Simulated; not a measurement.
## AlCl₂HSe, SMILES [Cl][Al]([Cl])[SeH]: a rigid scan of one bond length, step by step

Computed with the DFT code, driven from Python.

The cells in order, each with its output:

In [1]:
```python
import dft as az
import matplotlib.pyplot as plt
import numpy as np
```

In [2]:
```python
geometry_ang = [
    ('Cl', (-1.0489, -1.4793, 1.7895)),
    ('Al', (0.2623, -0.3409, 0.4254)),
    ('Cl', (2.162, -1.2383, -0.1825)),
    ('Se', (-0.2881, 1.8309, -0.4242)),
    ('H', (-1.0374, 1.154, -1.6496)),
]
geometry = az.Crystal.molecule()
for symbol, xyz in geometry_ang:
    geometry = geometry.atom(symbol, xyz)
```

In [3]:
```python
symbols = [site.symbol for site in geometry.cartesian_sites]
start = np.array([site.position_ang for site in geometry.cartesian_sites])
axis = (start[2] - start[1]) / np.linalg.norm(start[2] - start[1])
moving = [2]
lengths, energies = [1.86, 2.01, 2.19, 2.41, 2.73, 3.28, 3.94, 4.81], []
for length in lengths:
    xyz = start.copy()
    xyz[moving] += (length - np.linalg.norm(start[2] - start[1])) * axis
    point = az.Crystal.molecule()
    for symbol, place in zip(symbols, xyz):
        point = point.atom(symbol, place.tolist())
    calc = (
        point.calculation()
        .basis(gaussian='def2-SVP')
        .functional('pbe0', dispersion='d4')
        .spin('collinear')
    )
    r = calc.run(threads=1).report
    energies.append(r['free_energy_ev'])
    print(f'r = {length:6.3f} A  E = {energies[-1]:.5f} eV  <S^2> = {abs(r["mean_field"]["state"]["spin_squared"]):.3f}')

print('energy above the lowest point (eV):', [round(e - min(energies), 3) for e in energies])
plt.figure(figsize=(4.5, 3))
plt.plot(lengths, np.array(energies) - min(energies), 'o-')
plt.xlabel('bond length (A)')
plt.ylabel('E - E(min) (eV)')
plt.tight_layout()
plt.savefig('scan.png', dpi=100)
```
```text
r =  1.860 A  E = -96975.38164 eV  <S^2> = 0.000
r =  2.010 A  E = -96975.96215 eV  <S^2> = 0.000
r =  2.190 A  E = -96975.93627 eV  <S^2> = 0.000
r =  2.410 A  E = -96975.41571 eV  <S^2> = 0.000
r =  2.730 A  E = -96974.39122 eV  <S^2> = 0.000
r =  3.280 A  E = -96972.79570 eV  <S^2> = 0.000
r =  3.940 A  E = -96971.75883 eV  <S^2> = 0.570
r =  4.810 A  E = -96971.33485 eV  <S^2> = 0.824
energy above the lowest point (eV): [0.581, 0.0, 0.026, 0.546, 1.571, 3.166, 4.203, 4.627]
```

Total energies depend on the basis set; only differences at equal settings carry meaning. The rest of the molecule is held rigid at a force-field or estimated start geometry, and the basis set is modest; single-reference methods fail as a bond breaks. The expectation value of S² is noticeably off S(S+1) in at least one run, so that state is spin-contaminated. Wall time of the script: 110 s on 1 thread of Arm Neoverse V1, on a shared host, peak memory 0.45 GiB.
